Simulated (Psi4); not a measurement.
# C2F5 (pentafluoroethyl): a chain of runs

Wanted: a geometry optimisation (doublet C2F5, UMP2/def2-SVPD), then the energy (singlet [C2F5]+, MP2/def2-SVPD), then a geometry optimisation (singlet [C2F5]+, MP2/def2-SVPD), then the energy (singlet [C2F5]−, MP2/def2-SVPD), then a structure relaxation (singlet [C2F5]−, MP2/def2-SVPD) of C2F5. 

The results are computed with Psi4 1.11.

## Step 1: The molecule

The species is C2F5 (7 atoms), meant as a doublet with charge 0. As SMILES, `F[C](F)C(F)(F)F`. The coordinates come from a PBE0-D4/def2-TZVP relaxation. The run starts from this shape.

Bond lengths: F1–C2 1.312 Å, C2–F3 1.312 Å, C2–C4 1.514 Å, C4–F5 1.327 Å, C4–F6 1.327 Å, C4–F7 1.338 Å. Angles: F1–C2–F3 112.2°, F1–C2–C4 114.4°, F3–C2–C4 114.4°, C2–C4–F5 109.8°, C2–C4–F6 109.7°, C2–C4–F7 111.6°, F5–C4–F6 109.4°, F5–C4–F7 108.1°, F6–C4–F7 108.1°.

## Step 2: A geometry optimisation at UMP2/def2-SVPD (density fitting, density fitting for correlation) (run 1)

File c2f5.inp:

```
memory 1600 MB

molecule molecule1 {
  0 2
  F
  C 1 1.312226
  F 2 1.312222 1 112.19077
  C 2 1.514308 3 114.38599 1 132.43862
  F 4 1.326761 2 109.75704 3 174.43932
  F 4 1.326779 5 109.3566 2 120.43374
  F 4 1.337522 5 108.14647 6 117.54788
  units angstrom
  symmetry c1
}

set basis def2-SVPD
set reference uhf
set num_frozen_docc 7

e = opt("mp2")
```

The run is started by

```sh
$ psi4 -n 1 c2f5.inp c2f5.out
```

c2f5.out:

```text
Psi4 1.11 release

gradient() will perform analytic gradient computation.
    For method 'MP2', SCF Algorithm Type (re)set to DISK_DF.

   => Loading Basis Set <=

    Name: DEF2-SVPD
    Role: ORBITAL
    Keyword: BASIS

         ---------------------------------------------------------
                                   SCF
                              UHF Reference
                        1 Threads,   1525 MiB Core
         ---------------------------------------------------------

  ==> Geometry <==

    Molecular point group: c1
    Full point group: C1

    Geometry (in Angstrom), charge = 0, multiplicity = 2:

       Center              X                  Y                   Z               Mass
    ------------   -----------------  -----------------  -----------------  -----------------
         F            0.739148473153    -0.481988152607    -1.636420966904    18.998403162730
         C            0.739148473153    -0.481988152607    -0.324194966904    12.000000000000
         F            0.739148473153    -1.697015759504     0.171420298965    18.998403162730
         C           -0.278708295074     0.448445840947     0.301415856114    12.000000000000
         F           -0.119831342041     1.675027907354    -0.178739638790    18.998403162730
         F           -0.118480485939     0.467542112703     1.618345959204    18.998403162730
         F           -1.530813883756     0.057620290537     0.039782363568    18.998403162730

  Running in c1 symmetry.

  Rotational constants: A =      0.12591  B =      0.08037  C =      0.06610 [cm^-1]
  Rotational constants: A =   3774.72719  B =   2409.58152  C =   1981.50854 [MHz]
  Nuclear repulsion =  346.112020387941186

  Charge       = 0
  Multiplicity = 2
  Electrons    = 57
  Nalpha       = 29
  Nbeta        = 28

  ==> Algorithm <==

  SCF Algorithm Type is DISK_DF.
  DIIS enabled.
  MOM disabled.
  Fractional occupation disabled.
  Guess Type is SAD.
  Energy threshold   = 1.00e-10
  Density threshold  = 1.00e-10
  Integral threshold = 1.00e-12

  ==> Primary Basis <==

  Basis Set: DEF2-SVPD
    Blend: DEF2-SVPD
    Number of shells: 61
    Number of basis functions: 155
    Number of Cartesian functions: 169
    Spherical Harmonics?: true
    Max angular momentum: 2

   => Loading Basis Set <=

    Name: (DEF2-SVPD AUX)
    Role: JKFIT
    Keyword: DF_BASIS_SCF

  ==> Integral Setup <==

  ==> DiskDFJK: Density-Fitted J/K Matrices <==

    J tasked:                  Yes
    K tasked:                  Yes
    wK tasked:                  No
    Integrals threads:           1
    Memory [MiB]:             1144
    Algorithm:                Core
    Integral Cache:           SAVE
    Schwarz Cutoff:          1E-12
    Fitting Condition:       1E-10

   => Auxiliary Basis Set <=

  Basis Set: (DEF2-SVPD AUX)
    Blend: DEF2-UNIVERSAL-JKFIT
    Number of shells: 175
    Number of basis functions: 535
    Number of Cartesian functions: 643
    Spherical Harmonics?: true
    Max angular momentum: 4

  Minimum eigenvalue in the overlap matrix is 3.3017131581E-04.
  Reciprocal condition number of the overlap matrix is 3.4482850105E-05.
    Using symmetric orthogonalization.

  ==> Pre-Iterations <==

  SCF Guess: Superposition of Atomic Densities via on-the-fly atomic UHF (no occupation information).

   -------------------------
    Irrep   Nso     Nmo
   -------------------------
     A        155     155
   -------------------------
    Total     155     155
   -------------------------

  ==> Iterations <==

                           Total Energy        Delta E     RMS |[F,P]|

   @DF-UHF iter SAD:  -571.91111010593579   -5.71911e+02   0.00000e+00
   @DF-UHF iter   1:  -572.28829270626647   -3.77183e-01   4.03936e-03 DIIS/ADIIS
   @DF-UHF iter   2:  -572.40258286537915   -1.14290e-01   2.39969e-03 DIIS/ADIIS
   @DF-UHF iter   3:  -572.44858653248491   -4.60037e-02   3.86350e-04 DIIS/ADIIS
   @DF-UHF iter   4:  -572.45157720931650   -2.99068e-03   1.20032e-04 DIIS/ADIIS
   @DF-UHF iter   5:  -572.45201593461741   -4.38725e-04   4.89239e-05 DIIS
   @DF-UHF iter   6:  -572.45210662475949   -9.06901e-05   2.13038e-05 DIIS
   @DF-UHF iter   7:  -572.45212068694195   -1.40622e-05   9.82252e-06 DIIS
   @DF-UHF iter   8:  -572.45212404865606   -3.36171e-06   2.89876e-06 DIIS
   @DF-UHF iter   9:  -572.45212430795823   -2.59302e-07   1.17538e-06 DIIS
   @DF-UHF iter  10:  -572.45212435211886   -4.41606e-08   5.03525e-07 DIIS
   @DF-UHF iter  11:  -572.45212436012503   -8.00617e-09   2.04898e-07 DIIS
   @DF-UHF iter  12:  -572.45212436124177   -1.11675e-09   7.41277e-08 DIIS
   @DF-UHF iter  13:  -572.45212436140673   -1.64960e-10   2.56193e-08 DIIS
   @DF-UHF iter  14:  -572.45212436142606   -1.93268e-11   1.10924e-08 DIIS
   @DF-UHF iter  15:  -572.45212436142936   -3.29692e-12   5.23559e-09 DIIS
   @DF-UHF iter  16:  -572.45212436142992   -5.68434e-13   1.95537e-09 DIIS
   @DF-UHF iter  17:  -572.45212436143015   -2.27374e-13   7.74091e-10 DIIS
   @DF-UHF iter  18:  -572.45212436142981    3.41061e-13   3.48584e-10 DIIS
   @DF-UHF iter  19:  -572.45212436142992   -1.13687e-13   1.42785e-10 DIIS
   @DF-UHF iter  20:  -572.45212436142970    2.27374e-13   5.56834e-11 DIIS
  Energy and wave function converged.

  ==> Post-Iterations <==

   @Spin Contamination Metric:   6.176041347E-03
   @S^2 Expected:                7.500000000E-01
   @S^2 Observed:                7.561760413E-01
   @S   Expected:                5.000000000E-01
   @S   Observed:                5.000000000E-01

    Orbital Energies [Eh]
    ---------------------

    Alpha Occupied:

[... 32 lines left out ...]
    Final Occupation by Irrep:
[... 13 lines left out ...]
    Total Energy =                       -572.4521243614296964
[... 77 lines left out ...]
  E_CONVERGENCE                 => 1e-08           !
[... 74 lines left out ...]
  RMS_MOGRAD_CONVERGENCE        => (empty)
[... 51 lines left out ...]
	DF-SCS-MP2 Total Energy (a.u.)     :  -573.59842214259152
[... 99 lines left out ...]
	Measures of convergence in internal coordinates in au.
[... 118 lines left out ...]
   @DF-UHF iter   1:  -572.45002346971387   -3.49619e-02   1.03507e-04 DIIS/ADIIS
[... 4 lines left out ...]
   @DF-UHF iter   6:  -572.45022957318497   -1.23192e-07   5.92349e-07 DIIS
[... 4 lines left out ...]
   @DF-UHF iter  11:  -572.45022958795300   -4.20641e-12   4.66004e-09 DIIS
[... 4 lines left out ...]
   @DF-UHF iter  16:  -572.45022958795312    3.41061e-13   6.34033e-11 DIIS
[... 7 lines left out ...]
   @S   Expected:                5.000000000E-01
[... 14 lines left out ...]
    One-Electron Energy =               -1482.2545208706214908
[... 27 lines left out ...]
 Dipole Z            :          0.0267860           -0.0059424            0.0208436
[... 72 lines left out ...]
  MBIS_D_CONVERGENCE            => (empty)
[... 71 lines left out ...]
	For this residual convergence, default PCG convergence is:     1.00e-07
[... 37 lines left out ...]
	DF-MP2 Total Energy (a.u.)         :  -573.65123476378074
[... 180 lines left out ...]
                           Total Energy        Delta E     RMS |[F,P]|
[... 5 lines left out ...]
   @DF-UHF iter   4:  -572.44990413335540   -3.18502e-07   1.28849e-06 DIIS
[... 4 lines left out ...]
   @DF-UHF iter   9:  -572.44990417818485   -1.97815e-11   1.02769e-08 DIIS
[... 4 lines left out ...]
   @DF-UHF iter  14:  -572.44990417818883    4.54747e-13   9.53784e-11 DIIS
[... 7 lines left out ...]
   @S   Expected:                5.000000000E-01
[... 14 lines left out ...]
    One-Electron Energy =               -1481.3705380645374134
[... 27 lines left out ...]
 Dipole Z            :          0.0245107           -0.0081079            0.0164028
[... 72 lines left out ...]
  MBIS_D_CONVERGENCE            => (empty)
[... 71 lines left out ...]
	For this residual convergence, default PCG convergence is:     1.00e-07
[... 37 lines left out ...]
	DF-MP2 Total Energy (a.u.)         :  -573.65124723395138
[... 180 lines left out ...]
                           Total Energy        Delta E     RMS |[F,P]|
[... 5 lines left out ...]
   @DF-UHF iter   4:  -572.45002212621841   -2.27284e-07   9.37744e-07 DIIS
[... 4 lines left out ...]
   @DF-UHF iter   9:  -572.45002215528166   -1.10276e-11   7.64725e-09 DIIS
[... 4 lines left out ...]
   @DF-UHF iter  14:  -572.45002215528370    0.00000e+00   7.22550e-11 DIIS
[... 7 lines left out ...]
   @S   Expected:                5.000000000E-01
[... 14 lines left out ...]
    One-Electron Energy =               -1481.8034085235781276
[... 27 lines left out ...]
 Dipole Z            :          0.0258509           -0.0064328            0.0194181
[... 72 lines left out ...]
  MBIS_D_CONVERGENCE            => (empty)
[... 71 lines left out ...]
	For this residual convergence, default PCG convergence is:     1.00e-07
[... 37 lines left out ...]
	DF-MP2 Total Energy (a.u.)         :  -573.65125369457689
[... 180 lines left out ...]
                           Total Energy        Delta E     RMS |[F,P]|
[... 5 lines left out ...]
   @DF-UHF iter   4:  -572.45001668689520   -3.12211e-08   3.26705e-07 DIIS
[... 4 lines left out ...]
   @DF-UHF iter   9:  -572.45001669044609   -2.38742e-12   2.62606e-09 DIIS
[... 4 lines left out ...]
  Energy and wave function converged.
[... 7 lines left out ...]
   @S   Observed:                5.000000000E-01
[... 51 lines left out ...]
    Two-Electron Energy =                 564.6789881798526949
[... 68 lines left out ...]
  DIE_IF_NOT_CONVERGED          => (empty)
[... 61 lines left out ...]
  PCG_CONVERGENCE               => (empty)
[... 41 lines left out ...]
	For this energy convergence, default residual convergence is:     3.16e-07
[... 11 lines left out ...]
	MO spaces...

	 FC   AOCC   BOCC  AVIR   BVIR   FV
	------------------------------------------
	  7    22    21   126    127     0
	Reading DF integrals from disk ...
	Number of basis functions in the DF-HF basis: 535
	Number of basis functions in the DF-CC basis: 448

	Minimum required memory for amplitudes:    175.87 MB

	Computing DF-MP2 energy using SCF MOs (Canonical DF-MP2)...
	=======================================================================
	Nuclear Repulsion Energy (a.u.)    :   344.64385658833481
	DF-HF Energy (a.u.)                :  -572.45001669044609
	REF Energy (a.u.)                  :  -572.45001669044609
	Alpha-Alpha Contribution (a.u.)    :    -0.17122281377285
	Alpha-Beta Contribution (a.u.)     :    -0.86371845326094
	Beta-Beta Contribution (a.u.)      :    -0.16629611294972
	Scaled_SS Correlation Energy (a.u.):    -0.11250630890752
	Scaled_OS Correlation Energy (a.u.):    -1.03646214391312
	DF-SCS-MP2 Total Energy (a.u.)     :  -573.59898514326676
	DF-SOS-MP2 Total Energy (a.u.)     :  -573.57285067968530
	DF-SCS(N)-MP2 Total Energy (a.u.)  :  -573.04405000147779
	DF-MP2 Correlation Energy (a.u.)   :    -1.20123737998350
	DF-MP2 Total Energy (a.u.)         :  -573.65125407042956
	=======================================================================

	Computing unrelaxed response density matrices...

	Forming independent-pairs...
	Number of alpha independent-pairs:3654
	Number of beta independent-pairs :3556
	Computing the generalized Fock matrix (GFM)...
	Computing the orbital gradient...
	Forming effective orbital gradient...
	Solving orbital Z-vector equations...

	            PCG Solver
	   ------------------------------
	Iter     RMS Z Vector        RMS Residual
	----    ---------------    ---------------
	  1         3.47e-04         5.20e-04
	  2         2.92e-04         1.23e-04
	  3         8.06e-05         4.79e-05
[... 6 lines of this table left out ...]
	 10         6.90e-08         7.47e-08

	Computing the relaxed PDMs and GFM...

	total time  =         17 seconds =       0.28 minutes

	Forming Gamma^tilde...
	Backtransforming OPDM, TPDM, and GFM to the AO basis...

	total time  =          4 seconds =       0.07 minutes
    Molecular point group: c1
    Full point group: C1

    Geometry (in Bohr), charge = 0, multiplicity = 2:

       Center              X                  Y                   Z
    ------------   -----------------  -----------------  -----------------
         F            1.452173242197    -0.870946771187    -3.083184832356
         C            1.452173242197    -0.870946771187    -0.584335988010
         F            1.452173242197    -3.183179656695     0.363211217038
         C           -0.547079112135     0.839010455046     0.562901069235
         F           -0.296771652637     3.180007927618    -0.345945727114
         F           -0.296743015129     0.885733492252     3.073700262421
         F           -2.882518261415     0.008557008280     0.005758061319

  -Total gradient:
     Atom            X                  Y                   Z
    ------   -----------------  -----------------  -----------------
       1        0.000035687145     0.000039461065    -0.000043892682
       2       -0.000152388274    -0.000021300209    -0.000015813060
       3        0.000035588101    -0.000027106796     0.000053795594
       4       -0.000008696144     0.000072382854     0.000046326140
       5        0.000027603123     0.000000855885    -0.000016138258
       6        0.000028276938    -0.000014573305     0.000009351803
       7        0.000033929111    -0.000049719496    -0.000033629537

    			-----------------------------------------

    			 OPTKING 3.0: for geometry optimizations

    			        with contributions from

    			-----------------------------------------

	                            ===> Fragment 1 <==

	 Z (Atomic Numbers)          Masses                          Geom
	       9.000000            18.998403          1.45217324 -0.87094677 -3.08318483
	       6.000000            12.000000          1.45217324 -0.87094677 -0.58433599
	       9.000000            18.998403          1.45217324 -3.18317966  0.36321122
	       6.000000            12.000000         -0.54707911  0.83901046  0.56290107
	       9.000000            18.998403         -0.29677165  3.18000793 -0.34594573
	       9.000000            18.998403         -0.29674302  0.88573349  3.07370026
	       9.000000            18.998403         -2.88251826  0.00855701  0.00575806

	 - Coordinate -           - BOHR/RAD -       - ANG/DEG -
	 R(1,2)           =         2.498849           1.322334
	 R(2,3)           =         2.498853           1.322336
	 R(2,4)           =         2.870038           1.518759
[... 17 lines of this table left out ...]
	 D(3,2,4,7)       =        -1.133599         -64.950460

	        --- Internal Coordinate Step in ANG or DEG, aJ/ANG or AJ/DEG ---
	-------------------------------------------------------------------------------
	           Coordinate      Previous         Force          Change          New
	           ----------      --------        ------          ------        ------
	               R(1,2)       1.32233       -0.00036       -0.00003       1.32231
	               R(2,3)       1.32234       -0.00037       -0.00003       1.32231
	               R(2,4)       1.51876        0.00040        0.00010       1.51886
[... 17 lines of this table left out ...]
	           D(3,2,4,7)     -64.95046        0.00000        0.02446     -64.92600
	-------------------------------------------------------------------------------

	                                 ==> Convergence Check <==

	Measures of convergence in internal coordinates in au.

	Criteria marked as inactive (o), active & met (*), and active & unmet ( ).

	----------------------------------------------------------------------------------------------
	   Step    Total Energy     Delta E     Max Force     RMS Force      Max Disp      RMS Disp
	----------------------------------------------------------------------------------------------
	  Convergence Criteria     1.00e-06 *    3.00e-04 *             o    1.20e-03 *             o
	----------------------------------------------------------------------------------------------
	     5    -573.65125407   -3.76e-07 *    1.08e-04 *    4.25e-05 o    4.40e-04 *    2.66e-04 o  ~
	----------------------------------------------------------------------------------------------

Next Geometry in Ang
	Fragment 1 (Ang)

	    F   0.7683618219  -0.4610312770  -1.6314835343
	    C   0.7687908746  -0.4608226071  -0.3091758567
	    F   0.7683651114  -1.6844563226   0.1920441081
	    C  -0.2894320759   0.4439494949   0.2978507017
	    F  -0.1571535824   1.6827966482  -0.1830353548
	    F  -0.1571415465   0.4687400877   1.6265278676
	    F  -1.5253588542   0.0045985680   0.0030937182

    Final optimized geometry and variables:
    Molecular point group: c1
    Full point group: C1

    Geometry (in Angstrom), charge = 0, multiplicity = 2:

    F
    C             1    1.322334
    F             2    1.322336      1  112.283695
    C             2    1.518759      3  113.561069      1  130.540399
    F             4    1.335470      2  109.854018      3  175.210288
    F             4    1.335474      5  109.346373      2  120.628639
    F             4    1.344395      5  108.386149      6  117.968276

    Psi4 run time: 0:02:43.44

[set-up sections that repeat, and orbital energies of the middle runs, are left out above]
```

The script printed:

```text
Optimizer: Optimization complete!
```

It took 2.8 min on 1 thread of Intel Xeon Platinum 8259CL at 2.50GHz (Skylake/Cascade Lake), shared host; peak memory 0.8 GiB.

Steps, from the record of the run:

| step | energy from the first frame kept (eV) | largest force (eV/Å) |
| --- | --- | --- |
| 0 | 0.0000 | 0.5096 |
| 1 | -0.0124 | 0.1087 |
| 2 | -0.0127 | 0.0464 |
| 3 | -0.0129 | 0.0211 |
| 4 | -0.0129 | 0.0080 |

After the run. Bond lengths: F1–C2 1.322 Å, C2–F3 1.322 Å, C2–C4 1.519 Å, C4–F5 1.335 Å, C4–F6 1.335 Å, C4–F7 1.344 Å. Angles: F1–C2–F3 112.3°, F1–C2–C4 113.6°, F3–C2–C4 113.6°, C2–C4–F5 109.9°, C2–C4–F6 109.9°, C2–C4–F7 111.0°, F5–C4–F6 109.3°, F5–C4–F7 108.4°, F6–C4–F7 108.4°.

## Step 3: The singlet cation: a single-point energy at MP2/def2-SVPD (density fitting, density fitting for correlation) (run 2)

File input.dat:

```
memory 1600 mb

molecule {
  1 1
  F      1.567812    -0.821222     0.538779
  C      0.319248    -0.440714     0.750598
  F     -0.474614    -1.459987     1.032447
  C     -0.228320     0.474313    -0.330847
  F      0.576645     1.528998    -0.483009
  F     -1.449923     0.895198     0.006841
  F     -0.311848    -0.168780    -1.508495
  symmetry c1
}

set basis def2-SVPD
set num_frozen_docc 7

E, wfn = energy('mp2', return_wfn=True)
```

The run is started by

```sh
$ psi4 -i input.dat -o output.dat -n 1
```

output.dat (excerpt; [...] marks lines left out):

```text
[...]
  Running in c1 symmetry.
[...]
  Nuclear repulsion =  344.643801210810466
[...]
  Multiplicity = 1
[...]
  Nalpha       = 28
  Nbeta        = 28
[...]
    Number of basis functions: 155
[...]
   @DF-RHF iter   1:  -571.75374986769555    6.05308e-02   5.14029e-03 DIIS/ADIIS
[...]
   @DF-RHF iter  14:  -572.03202725580081   -7.84439e-12   5.29786e-09 DIIS
[...]
  @DF-RHF Final Energy:  -572.03202725580081
   => Energetics <=
    Nuclear Repulsion Energy =            344.6438012108104658
    One-Electron Energy =               -1466.1818858681813253
    Two-Electron Energy =                 549.5060574015699331
    Total Energy =                       -572.0320272558008128
[...]
```

Run time: 6 s. Hardware: 1 thread of Intel Xeon Platinum 8259CL at 2.50GHz (Skylake/Cascade Lake), shared host; peak memory 0.3 GiB.

[end of part 1 of 3]
